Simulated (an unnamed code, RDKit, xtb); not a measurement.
# Si4PH11O: ranking a sample of isomers

Which of a sample of isomers of Si4PH11O is the most stable in the gas at 298.15 K, and what are its properties? The sample is small against all isomers, and the most stable one of this formula need not be in it.

The funnel: GFN2-xTB relaxations, single points with a density functional, relaxations at r2SCAN-D4/def2-SVP, harmonic vibrations (at GFN2-xTB), and a last energy at a higher level. All values are calculated.

### 1 Drawing up candidates

Isomers were taken from a list of plausible structures; this is a sample, not all of them. That gives 7 candidates.

```csv
label,SMILES,spin
c002,O[Si@@H]([SiH3])[Si@H]([SiH3])P,singlet
c050,[SiH3][SiH]([SiH3])O[SiH2]P,singlet
c232,[SiH3]O[Si]([SiH3])([SiH3])P,singlet
c564,[SiH3]O[Si@@H]([SiH3])[SiH2]P,singlet
c927,O[SiH2][SiH2][Si@H]([SiH3])P,singlet
c967,[SiH3]O[SiH2][SiH2][P@H][SiH3],singlet
c998,[SiH3]O[SiH2]P([SiH3])[SiH3],singlet
```

Candidates are built by distance geometry, with a force field where one applies, in up to four conformers (letters a to d).

### 2 Search with GFN2-xTB

All 25 starts are relaxed the same way. One of them, c998b (taken from a list of plausible isomers, embedded by distance geometry and MMFF94), in full:

start.xyz

```xyz
17
c998b
O     -1.935733    -0.440603     0.182243
P      0.944718     0.194299     1.375973
Si    -3.492353    -0.804897    -0.352177
Si    -1.075113    -0.598473     1.556060
Si     1.506046    -0.756920    -0.466723
Si     0.393849     2.143594     0.567066
H     -3.605168    -0.408392    -1.762751
H     -3.686443    -2.287640    -0.298555
H     -4.467957    -0.124559     0.489333
H     -1.752467     0.063742     2.664697
H     -1.007287    -2.038040     1.929467
H      2.796916    -0.238969    -0.954088
H      1.597042    -2.232103    -0.264413
H      0.485184    -0.532464    -1.559381
H     -0.273515     2.956807     1.560797
H      1.662997     2.842885     0.104956
H     -0.480608     1.998211    -0.676484
```

Command:

```
$ xtb start.xyz --gfn 2 --opt
```

What it wrote (excerpt; [...] marks lines left out):

```text
* xtb version 6.7.1
[...]
          :  # basis functions                  65          :
[...]
          :  # electrons                        38          :
[...]
          :  Hamiltonian                  GFN2-xTB          :
[...]
          :  net charge                          0          :
          :  unpaired electrons                  0          :
[...]
   *** convergence criteria satisfied after 15 iterations ***
[...]
   *** GEOMETRY OPTIMIZATION CONVERGED AFTER 25 ITERATIONS ***
[...]
   *** convergence criteria satisfied after 3 iterations ***
[...]
         ::                     SUMMARY                     ::
         :::::::::::::::::::::::::::::::::::::::::::::::::::::
         :: total energy             -19.243093863320 Eh    ::
         :: gradient norm              0.000865591448 Eh/a0 ::
         :: HOMO-LUMO gap              3.998422944970 eV    ::
         ::.................................................::
         :: SCC energy               -19.399497021852 Eh    ::
         :: -> isotropic ES            0.080915602065 Eh    ::
         :: -> anisotropic ES         -0.002098732196 Eh    ::
         :: -> anisotropic XC          0.004263004224 Eh    ::
         :: -> dispersion             -0.017645362698 Eh    ::
         :: repulsion energy           0.156403158531 Eh    ::
         :: add. restraining           0.000000000000 Eh    ::
         :: total charge               0.000000000000 e     ::
         :::::::::::::::::::::::::::::::::::::::::::::::::::::
[...]
        19        2.0000           -0.3592392              -9.7754 (HOMO)
        20                         -0.2122999              -5.7770 (LUMO)
[...]
     #   Z          covCN         q      C6AA      α(0)
     1   8          1.540    -0.457    22.065     6.337
     2  15          2.789    -0.629   192.048    24.917
     3  14          3.567     0.520    98.181    19.065
     4  14          3.589     0.549    97.050    18.931
     5  14          3.694     0.475    97.826    18.945
     6  14          3.693     0.475    97.827    18.945
     7   1          0.918    -0.099     5.515     3.673
     8   1          0.919    -0.083     5.010     3.501
     9   1          0.919    -0.084     5.025     3.506
    10   1          0.919    -0.078     4.860     3.448
    11   1          0.919    -0.078     4.860     3.448
    12   1          0.918    -0.084     5.029     3.507
    13   1          0.919    -0.081     4.931     3.473
    14   1          0.918    -0.091     5.264     3.588
[...]
     #   Z sym  total        # sym  WBO       # sym  WBO       # sym  WBO
 ---------------------------------------------------------------------------
     1   8      2.341 --     4      1.124     3      1.056
     2  15      3.185 --     5      0.948     6      0.948     4      0.892
     3  14      3.808 --     1      1.056     8      0.895     9      0.895
                             7      0.891
     4  14      3.855 --     1      1.124     2      0.892    11      0.869
                            10      0.869
     5  14      3.647 --     2      0.948    13      0.885    12      0.884
                            14      0.880
     6  14      3.647 --     2      0.948    15      0.885    16      0.884
                            17      0.880
     7   1      0.990 --     3      0.891
     8   1      0.992 --     3      0.895
     9   1      0.992 --     3      0.895
[...]
molecular dipole:
                 x           y           z       tot (Debye)
 q only:       -0.684       0.013      -0.746
   full:       -0.664      -0.091      -0.435       2.031
molecular quadrupole (traceless):
[...]
          | TOTAL ENERGY              -19.243093863320 Eh   |
          | GRADIENT NORM               0.000865591448 Eh/α |
          | HOMO-LUMO GAP               3.998422944970 eV   |
           -------------------------------------------------
[...]
```

### 3 Distinct minima at GFN2-xTB

25 of the 25 relaxations converged. 25 distinct structures remain, the lowest 22 here:

```csv
label,start,SMILES after,spin,energy (kcal/mol)
c998b,drawn,[SiH3]O[SiH2]P([SiH3])[SiH3],singlet,0.0
c998a,drawn,[SiH3]O[SiH2]P([SiH3])[SiH3],singlet,0.9
c967b,drawn,[SiH3]O[SiH2][SiH2][P@H][SiH3],singlet,12.5
c967d,drawn,[SiH3]O[SiH2][SiH2][P@H][SiH3],singlet,13.0
c967a,drawn,[SiH3]O[SiH2][SiH2][P@H][SiH3],singlet,13.1
c967c,drawn,[SiH3]O[SiH2][SiH2][P@H][SiH3],singlet,13.6
c564d,drawn,[SiH3]O[Si@@H]([SiH3])[SiH2]P,singlet,28.0
c564c,drawn,[SiH3]O[Si@@H]([SiH3])[SiH2]P,singlet,28.2
c564b,drawn,[SiH3]O[Si@@H]([SiH3])[SiH2]P,singlet,28.5
c232c,drawn,[SiH3]O[Si]([SiH3])([SiH3])P,singlet,28.8
c564a,drawn,[SiH3]O[Si@@H]([SiH3])[SiH2]P,singlet,29.0
c232b,drawn,[SiH3]O[Si]([SiH3])([SiH3])P,singlet,29.1
c050d,drawn,[SiH3][SiH]([SiH3])O[SiH2]P,singlet,30.1
c232a,drawn,[SiH3]O[Si]([SiH3])([SiH3])P,singlet,30.2
c050b,drawn,[SiH3][SiH]([SiH3])O[SiH2]P,singlet,30.9
c050c,drawn,[SiH3][SiH]([SiH3])O[SiH2]P,singlet,31.5
c050a,drawn,[SiH3][SiH]([SiH3])O[SiH2]P,singlet,32.2
c927a,drawn,O[SiH2][SiH2][Si@H]([SiH3])P,singlet,74.4
c927c,drawn,O[SiH2][SiH2][Si@H]([SiH3])P,singlet,74.5
c927b,drawn,O[SiH2][SiH2][Si@H]([SiH3])P,singlet,75.1
c002d,drawn,O[Si@@H]([SiH3])[Si@H]([SiH3])P,singlet,76.4
c002b,drawn,O[Si@@H]([SiH3])[Si@H]([SiH3])P,singlet,76.6
```

### 4 Second filter: single points

A choice of the minima (the low ones first, few conformers of a pattern, up to a cap) and the lowest that fell apart get a single point at r2SCAN-D4/def2-SVP on the tight-binding geometry, and one at HF/STO-3G for comparison. The lowest singlets are also tried as triplets at the same geometry (label ending in t). Within 30 kcal/mol but not screened, among others: c967a, c967c, c564b, c564a. The first, c998b:

input.yaml

```yaml
crystal:
  periodic: [false, false, false]
  atoms:
    - symbol: O
      position_ang: [-2.147606, -0.734619, 0.773501]
    - symbol: P
      position_ang: [0.874768, 0.221614, 1.248625]
    - symbol: Si
      position_ang: [-3.160821, -0.650841, -0.485770]
    - symbol: Si
      position_ang: [-1.020426, -0.724625, 1.929373]
    - symbol: Si
      position_ang: [1.289816, -0.913632, -0.616712]
    - symbol: Si
      position_ang: [0.137542, 2.168607, 0.468966]
    - symbol: H
      position_ang: [-2.451184, -0.032824, -1.606130]
    - symbol: H
      position_ang: [-3.540021, -2.029171, -0.782931]
    - symbol: H
      position_ang: [-4.283995, 0.169957, -0.042170]
    - symbol: H
      position_ang: [-1.570411, 0.056534, 3.032109]
    - symbol: H
      position_ang: [-0.759659, -2.122172, 2.257815]
    - symbol: H
      position_ang: [2.421524, -0.247975, -1.262535]
    - symbol: H
      position_ang: [1.646420, -2.272829, -0.211888]
    - symbol: H
      position_ang: [0.165210, -0.965808, -1.555550]
    - symbol: H
      position_ang: [-0.314976, 2.943345, 1.624499]
    - symbol: H
      position_ang: [1.281265, 2.814117, -0.175416]
    - symbol: H
      position_ang: [-0.957337, 2.056798, -0.499764]
basis:
  gaussian: {orbitals: def2-SVP}
magnetization: {spin_polarized: false, initial_magnetization: 0}
hamiltonian: {xc: {name: r2SCAN}, dispersion: d4}
scf: {lower_state_search: "off"}
```

Command:

```
$ dft run input.yaml --threads 4 --pin off --max-ram 7830MiB --events-out events.jsonl --progress --plain --runs-dir runs
```

What it wrote (excerpt; [...] marks lines left out):

```text
Warning: RAYON_NUM_THREADS=4 ignored (pool sized by the plan → 4); use --threads N
Functional definition: r2SCAN
  name "r2SCAN"
[...]
1772 factors; their error is unknown
[...]
mean field -43008.60963025 eV, -1580.5372516289 hartree, gradient 5.6e-6 eV, S^2 0.000000; 0 other end points of the search recorded, 0 dependent functions left out
reference -43008.60964449 eV, -1580.5372521525 hartree; 45, 45 occupied and 114, 114 virtual orbitals, 1772 factors
Total energy: -43008.76458054 eV, -1580.5429459473 hartree
Checks for a lower state left out: stability, starts, cluster_reference, orbital_swaps, neighbouring_geometries, increment
```

Wall time 2.7 s (4 threads of Arm Neoverse V1, shared host); peak memory 0.23 GiB.

Relative energies in kcal/mol, each column from its lowest structure that stays in one piece:

```csv
label,SMILES,spin,GFN2-xTB,HF/STO-3G,r2SCAN-D4/def2-SVP
c998b,[SiH3]O[SiH2]P([SiH3])[SiH3],singlet,0.0,1.1,0.0
c998a,[SiH3]O[SiH2]P([SiH3])[SiH3],singlet,0.9,0.0,1.6
c967b,[SiH3]O[SiH2][SiH2][P@H][SiH3],singlet,12.5,6.9,11.1
c967d,[SiH3]O[SiH2][SiH2][P@H][SiH3],singlet,13.0,6.3,11.4
c232b,[SiH3]O[Si]([SiH3])([SiH3])P,singlet,29.1,8.2,16.4
c232c,[SiH3]O[Si]([SiH3])([SiH3])P,singlet,28.8,8.0,16.5
c564d,[SiH3]O[Si@@H]([SiH3])[SiH2]P,singlet,28.0,8.2,17.7
c564c,[SiH3]O[Si@@H]([SiH3])[SiH2]P,singlet,28.2,8.8,18.6
c967bt,[SiH3]O[SiH2][SiH2][P@H][SiH3],triplet,–,–,115.1
c998bt,[SiH3]O[SiH2]P([SiH3])[SiH3],triplet,–,–,121.8
```

Measured from c998b, GFN2-xTB misplaces c232b by 13 kcal/mol against r2SCAN-D4/def2-SVP, so minima dropped on its energies alone could hide the lowest isomer.

### 5 Refinement at r2SCAN-D4/def2-SVP

4 candidates are relaxed at r2SCAN-D4/def2-SVP (chosen among the lowest in one piece, one conformer a pattern). The first, c998b:

input.yaml

```yaml
crystal:
  periodic: [false, false, false]
  atoms:
    - {symbol: O, position_ang: [-2.147606, -0.734619, 0.773501]}
    - {symbol: P, position_ang: [0.874768, 0.221614, 1.248625]}
    - {symbol: Si, position_ang: [-3.160821, -0.650841, -0.485770]}
    - {symbol: Si, position_ang: [-1.020426, -0.724625, 1.929373]}
    - {symbol: Si, position_ang: [1.289816, -0.913632, -0.616712]}
    - {symbol: Si, position_ang: [0.137542, 2.168607, 0.468966]}
    - {symbol: H, position_ang: [-2.451184, -0.032824, -1.606130]}
    - {symbol: H, position_ang: [-3.540021, -2.029171, -0.782931]}
    - {symbol: H, position_ang: [-4.283995, 0.169957, -0.042170]}
    - {symbol: H, position_ang: [-1.570411, 0.056534, 3.032109]}
    - {symbol: H, position_ang: [-0.759659, -2.122172, 2.257815]}
    - {symbol: H, position_ang: [2.421524, -0.247975, -1.262535]}
    - {symbol: H, position_ang: [1.646420, -2.272829, -0.211888]}
    - {symbol: H, position_ang: [0.165210, -0.965808, -1.555550]}
    - {symbol: H, position_ang: [-0.314976, 2.943345, 1.624499]}
    - {symbol: H, position_ang: [1.281265, 2.814117, -0.175416]}
    - {symbol: H, position_ang: [-0.957337, 2.056798, -0.499764]}
basis:
  gaussian: {orbitals: def2-SVP}
scf: {lower_state_search: off}
hamiltonian: {xc: {name: r2SCAN}, dispersion: d4}
relax: {f_tol: 0.006}
```

Command:

```
$ dft run input.yaml --threads 4 --pin off --max-ram 7830MiB --events-out events.jsonl --progress --plain --runs-dir runs
```

What it wrote (excerpt; [...] marks lines left out):

```text
Warning: RAYON_NUM_THREADS=4 ignored (pool sized by the plan → 4); use --threads N
[...]
[... 2 set-up lines as earlier in the session ...]
[...]
1772 factors; their error is unknown
[...]
mean field -43008.60963018 eV, -1580.5372516263 hartree, gradient 8.2e-6 eV, S^2 0.000000; 0 other end points of the search recorded, 0 dependent functions left out
[...]
reference -43008.60964443 eV, -1580.5372521500 hartree; 45, 45 occupied and 114, 114 virtual orbitals, 1772 factors
relax step   1: F+E_penalty+E_count = -43008.76456623 eV  Δ(F+E_penalty+E_count) = +0.000e0 eV  max|allowed force component| = 6.617e-1 eV/Å  Δτ_max = 0.0000 Å  (16 SCF iters, accepted)
[...]
relax step   7: F+E_penalty+E_count = -43009.01267956 eV  Δ(F+E_penalty+E_count) = -7.124e-4 eV  max|allowed force component| = 3.564e-2 eV/Å  Δτ_max = 0.0458 Å  (20 SCF iters, accepted)
[...]
Atom 8 at    -3.864604     0.440974     0.106782 Å, force     0.000552    -0.000880    -0.000478 eV/Å
Atom 9 at    -1.748725     0.066361     2.796553 Å, force     0.000072    -0.000351     0.000357 eV/Å
Atom 10 at    -0.624503    -2.094446     2.531387 Å, force    -0.000223     0.000490    -0.000289 eV/Å
Atom 11 at     2.705593    -0.420355    -1.061258 Å, force     0.000552     0.000544     0.000304 eV/Å
Atom 12 at     1.313452    -2.282752    -0.335417 Å, force    -0.000060     0.001204    -0.000050 eV/Å
Atom 13 at     0.350789    -0.459371    -1.641286 Å, force     0.000995    -0.001605    -0.000171 eV/Å
Atom 14 at    -0.301390     3.047911     1.642376 Å, force     0.000402    -0.000546    -0.000063 eV/Å
Atom 15 at     1.078457     2.789689    -0.352026 Å, force    -0.000032    -0.000437     0.000842 eV/Å
Atom 16 at    -1.166660     1.871887    -0.299789 Å, force     0.001034     0.000802     0.000313 eV/Å
Dipole moment:    -0.178480     0.040617    -0.100645 e Å
Checks for a lower state left out: stability, starts, cluster_reference, orbital_swaps, neighbouring_geometries, increment
```

It took 86 s on 4 threads of Arm Neoverse V1, shared host; peak memory 0.25 GiB.

Energy change by step (eV): 0.0000, -0.2217, -0.2390, -0.2440, -0.2463, -0.2474, -0.2481, -0.2492, -0.2497, -0.2503, -0.2510, -0.2515, -0.2519, -0.2537, -0.2543, -0.2583, -0.2606, -0.2693, -0.2701, -0.2727, -0.2751, -0.2760, -0.2763, -0.2766, -0.2767, -0.2768, -0.2768.

After the run. Bond lengths: O1–Si3 1.663 Å, O1–Si4 1.660 Å, P2–Si4 2.256 Å, P2–Si5 2.267 Å, P2–Si6 2.261 Å, Si3–H7 1.490 Å, Si3–H8 1.490 Å, Si3–H9 1.494 Å, Si4–H10 1.495 Å, Si4–H11 1.489 Å, Si5–H12 1.492 Å, Si5–H13 1.493 Å, Si5–H14 1.495 Å, Si6–H15 1.493 Å, Si6–H16 1.493 Å, Si6–H17 1.498 Å. Some angles: Si3–O1–Si4 147.3°, O1–Si4–P2 112.6°, Si4–P2–Si5 96.4°, Si4–P2–Si6 97.4°, Si5–P2–Si6 97.2°, O1–Si3–H7 109.6°, O1–Si3–H8 108.8°, O1–Si3–H9 110.1°, O1–Si4–H10 110.2°, O1–Si4–H11 107.9°.

### 6 Ranking at r2SCAN-D4/def2-SVP

```csv
label,spin,r2SCAN-D4/def2-SVP (kcal/mol),"r2SCAN-D4/def2-SVP, relaxed (kcal/mol)",time
c998b,singlet,0.0,0.0,86 s
c967b,singlet,11.1,9.7,1.7 min
c232b,singlet,16.4,14.5,1.7 min
c564d,singlet,17.7,15.2,1.7 min
```

c998b: Bond lengths: O1–Si3 1.663 Å, O1–Si4 1.660 Å, P2–Si4 2.256 Å, P2–Si5 2.267 Å, P2–Si6 2.261 Å, Si3–H7 1.490 Å, Si3–H8 1.490 Å, Si3–H9 1.494 Å, Si4–H10 1.495 Å, Si4–H11 1.489 Å, Si5–H12 1.492 Å, Si5–H13 1.493 Å, Si5–H14 1.495 Å, Si6–H15 1.493 Å, Si6–H16 1.493 Å, Si6–H17 1.498 Å. Some angles: Si3–O1–Si4 147.3°, O1–Si4–P2 112.6°, Si4–P2–Si5 96.4°, Si4–P2–Si6 97.4°, Si5–P2–Si6 97.2°, O1–Si3–H7 109.6°, O1–Si3–H8 108.8°, O1–Si3–H9 110.1°, O1–Si4–H10 110.2°, O1–Si4–H11 107.9°.

c967b: Bond lengths: O1–Si3 1.659 Å, O1–Si4 1.666 Å, P2–Si5 2.277 Å, Si4–Si5 2.361 Å, P2–Si6 2.268 Å, Si3–H7 1.489 Å, Si3–H8 1.496 Å, Si3–H9 1.493 Å, Si4–H10 1.493 Å, Si4–H11 1.496 Å, Si5–H12 1.497 Å, Si5–H13 1.497 Å, P2–H14 1.431 Å, Si6–H15 1.494 Å, Si6–H16 1.493 Å, Si6–H17 1.493 Å. Some angles: Si3–O1–Si4 145.3°, O1–Si4–Si5 110.4°, P2–Si5–Si4 115.4°, Si5–P2–Si6 98.6°, O1–Si3–H7 108.9°, O1–Si3–H8 110.3°, O1–Si3–H9 110.1°, O1–Si4–H10 108.7°, O1–Si4–H11 109.5°, Si5–Si4–H10 109.9°.

c232b: Bond lengths: O1–Si3 1.663 Å, O1–Si4 1.675 Å, P2–Si4 2.274 Å, Si4–Si5 2.358 Å, Si4–Si6 2.351 Å, Si3–H7 1.496 Å, Si3–H8 1.494 Å, Si3–H9 1.488 Å, Si5–H10 1.496 Å, Si5–H11 1.495 Å, Si5–H12 1.496 Å, Si6–H13 1.497 Å, Si6–H14 1.496 Å, Si6–H15 1.497 Å, P2–H16 1.432 Å, P2–H17 1.431 Å. Some angles: Si3–O1–Si4 141.2°, O1–Si4–P2 107.0°, O1–Si4–Si5 111.0°, O1–Si4–Si6 109.2°, P2–Si4–Si5 107.1°, P2–Si4–Si6 111.9°, Si5–Si4–Si6 110.6°, O1–Si3–H7 109.9°, O1–Si3–H8 110.4°, O1–Si3–H9 108.4°.

c564d: Bond lengths: O1–Si3 1.663 Å, O1–Si4 1.677 Å, Si4–Si5 2.355 Å, P2–Si6 2.278 Å, Si4–Si6 2.352 Å, Si3–H7 1.488 Å, Si3–H8 1.495 Å, Si3–H9 1.495 Å, Si4–H10 1.496 Å, Si5–H11 1.496 Å, Si5–H12 1.496 Å, Si5–H13 1.496 Å, Si6–H14 1.497 Å, Si6–H15 1.497 Å, P2–H16 1.431 Å, P2–H17 1.431 Å. Some angles: Si3–O1–Si4 139.6°, O1–Si4–Si5 110.8°, O1–Si4–Si6 107.8°, Si5–Si4–Si6 111.9°, P2–Si6–Si4 111.0°, O1–Si3–H7 108.3°, O1–Si3–H8 110.2°, O1–Si3–H9 110.2°, O1–Si4–H10 107.5°, Si5–Si4–H10 109.9°.

### 7 Vibrations and thermal terms

The lowest few in one piece go on as finalists (c564d drops out). In this search the thermal terms come from GFN2-xTB at its own nearest minimum. The first, c998b:

start.xyz

```xyz
17
c998b
O     -1.863106    -1.151299     0.514159
P      0.966847     0.250540     1.382886
Si    -3.105308    -0.697146    -0.494168
Si    -0.966037    -0.806326     1.868122
Si     1.346710    -0.810941    -0.583496
Si     0.059491     2.132849     0.519875
H     -2.551465    -0.282485    -1.814040
H     -4.019432    -1.858616    -0.684641
H     -3.864604     0.440974     0.106782
H     -1.748725     0.066361     2.796553
H     -0.624503    -2.094446     2.531387
H      2.705593    -0.420355    -1.061258
H      1.313452    -2.282752    -0.335417
H      0.350789    -0.459371    -1.641286
H     -0.301390     3.047911     1.642376
H      1.078457     2.789689    -0.352026
H     -1.166660     1.871887    -0.299789
```

Command:

```
$ xtb start.xyz --gfn 2 --ohess tight
```

What it wrote (excerpt; [...] marks lines left out):

```text
* xtb version 6.7.1
[...]
          :  # basis functions                  65          :
[...]
          :  # electrons                        38          :
[...]
          :  Hamiltonian                  GFN2-xTB          :
[...]
          :  net charge                          0          :
          :  unpaired electrons                  0          :
[...]
   *** convergence criteria satisfied after 14 iterations ***
[...]
   *** GEOMETRY OPTIMIZATION CONVERGED AFTER 31 ITERATIONS ***
[...]
   *** convergence criteria satisfied after 3 iterations ***
[...]
         ::                     SUMMARY                     ::
         :::::::::::::::::::::::::::::::::::::::::::::::::::::
         :: total energy             -19.243473669710 Eh    ::
         :: gradient norm              0.000242088887 Eh/a0 ::
         :: HOMO-LUMO gap              4.030932835683 eV    ::
         ::.................................................::
         :: SCC energy               -19.399477595711 Eh    ::
         :: -> isotropic ES            0.081073518661 Eh    ::
         :: -> anisotropic ES         -0.002151768782 Eh    ::
         :: -> anisotropic XC          0.003987873170 Eh    ::
         :: -> dispersion             -0.017794367952 Eh    ::
         :: repulsion energy           0.156003926000 Eh    ::
         :: add. restraining           0.000000000000 Eh    ::
         :: total charge              -0.000000000000 e     ::
         :::::::::::::::::::::::::::::::::::::::::::::::::::::
[...]
        19        2.0000           -0.3599961              -9.7960 (HOMO)
        20                         -0.2118617              -5.7650 (LUMO)
[...]
molecular dipole:
                 x           y           z       tot (Debye)
 q only:       -0.650       0.104      -0.748
   full:       -0.625      -0.029      -0.436       1.938
molecular quadrupole (traceless):
[...]
          | TOTAL ENERGY              -19.243473669733 Eh   |
          | TOTAL ENTHALPY            -19.133832564711 Eh   |
          | TOTAL FREE ENERGY         -19.189480692032 Eh   |
          | GRADIENT NORM               0.000242184323 Eh/α |
[...]
```

### 8 Thermal terms of the finalists

As xtb prints them, at 298.15 K, with its own treatment of low modes:

```csv
label,SMILES,spin,lowest mode (cm⁻¹),zero-point (kcal/mol),G − E (kcal/mol)
c998b,[SiH3]O[SiH2]P([SiH3])[SiH3],singlet,42,59.5,33.9
c967b,[SiH3]O[SiH2][SiH2][P@H][SiH3],singlet,28,59.4,33.9
c232b,[SiH3]O[Si]([SiH3])([SiH3])P,singlet,17i,58.6,31.8
```

c232b keeps an imaginary mode, a small one that points to a nearly free motion; the harmonic terms are rough for it.

(Continued in part 2 of 2.)
